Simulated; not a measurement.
# C2H6AlClS: the cost of one run

All numbers are computed with an electronic-structure code through its Python package. Level of theory: CAM-B3LYP/def2-SVPD.

### Step 1. The system

Bond lengths: C1–S2 1.821 Å, S2–Al3 2.244 Å, Al3–C4 1.998 Å, Al3–Cl5 2.231 Å, C1–H6 1.048 Å, C1–H7 1.121 Å, C1–H8 1.140 Å, C4–H9 1.180 Å, C4–H10 1.047 Å, C4–H11 1.119 Å. Angles (14 of 16 angles, heavy atoms first): C1–S2–Al3 92.9°, S2–Al3–C4 123.1°, S2–Al3–Cl5 120.6°, C4–Al3–Cl5 116.3°, S2–C1–H6 112.7°, S2–C1–H7 110.2°, S2–C1–H8 105.5°, Al3–C4–H9 105.6°, Al3–C4–H10 113.7°, Al3–C4–H11 107.6°, H6–C1–H7 113.7°, H6–C1–H8 109.1°, H7–C1–H8 105.0°, H9–C4–H10 109.1°.

No structure file is read: the coordinates are typed or built in the script.

### Step 2. The code

c2h6alcls_ip.py reads:

```python
'''Vertical ionisation energy of C2H6AlClS.'''

import dft


def total_energy(molecule, charge=0, unpaired=0):
    calc = (
        molecule.calculation()
        .basis(gaussian='def2-SVPD')
        .functional('cam_b3lyp')
    )
    if charge:
        calc = calc.charge(charge)
    if unpaired:
        calc = calc.spin('collinear', total=unpaired)
    return calc.run(threads=1).report['free_energy_ev']

c2h6alcls = (
    dft.Crystal.molecule()
    .atom('C', (-1.5963, 1.1071, 0.8459))
    .atom('S', (-1.2308, 1.169, -0.9367))
    .atom('Al', (0.8209, 0.302, -0.6602))
    .atom('C', (1.1837, -1.6623, -0.6496))
    .atom('Cl', (2.5782, 1.6334, -0.3175))
    .atom('H', (-1.6135, 0.1288, 1.2225))
    .atom('H', (-0.91, 1.7933, 1.4063))
    .atom('H', (-2.6324, 1.5687, 0.9601))
    .atom('H', (0.5006, -2.1057, 0.204))
    .atom('H', (2.1824, -1.9055, -0.4499))
    .atom('H', (0.7825, -2.0859, -1.6043))
)

# delta-SCF style differences, no relaxation
parent = total_energy(c2h6alcls, 0, 0)
cation = total_energy(c2h6alcls, 1, 1)
print(f'E(N)   = {parent:.5f} eV')
print(f'E(N-1) = {cation:.5f} eV  (1 unpaired)')
print(f'vertical ionisation energy {cation - parent:.3f} eV')
```

### Step 3. The input behind the calls

The package turns the script's settings into the engine's input (first run):

```yaml
crystal:
  periodic: [false, false, false]
  atoms:
    - { symbol: C, position_ang: [-1.5963, 1.1071, 0.8459] }
    - { symbol: S, position_ang: [-1.2308, 1.169, -0.9367] }
    - { symbol: Al, position_ang: [0.8209, 0.302, -0.6602] }
    - { symbol: C, position_ang: [1.1837, -1.6623, -0.6496] }
    - { symbol: Cl, position_ang: [2.5782, 1.6334, -0.3175] }
    - { symbol: H, position_ang: [-1.6135, 0.1288, 1.2225] }
    - { symbol: H, position_ang: [-0.91, 1.7933, 1.4063] }
    - { symbol: H, position_ang: [-2.6324, 1.5687, 0.9601] }
    - { symbol: H, position_ang: [0.5006, -2.1057, 0.204] }
    - { symbol: H, position_ang: [2.1824, -1.9055, -0.4499] }
    - { symbol: H, position_ang: [0.7825, -2.0859, -1.6043] }
basis:
  gaussian:
    orbitals: def2-SVPD
hamiltonian:
  xc: cam_b3lyp
```

### Step 4. Running it

On the command line:

```sh
$ python c2h6alcls_ip.py
```

What time and memory should one allow on 1 thread of Arm Neoverse V2, shared host?

About 35 s, with a peak of 0.85 GiB.
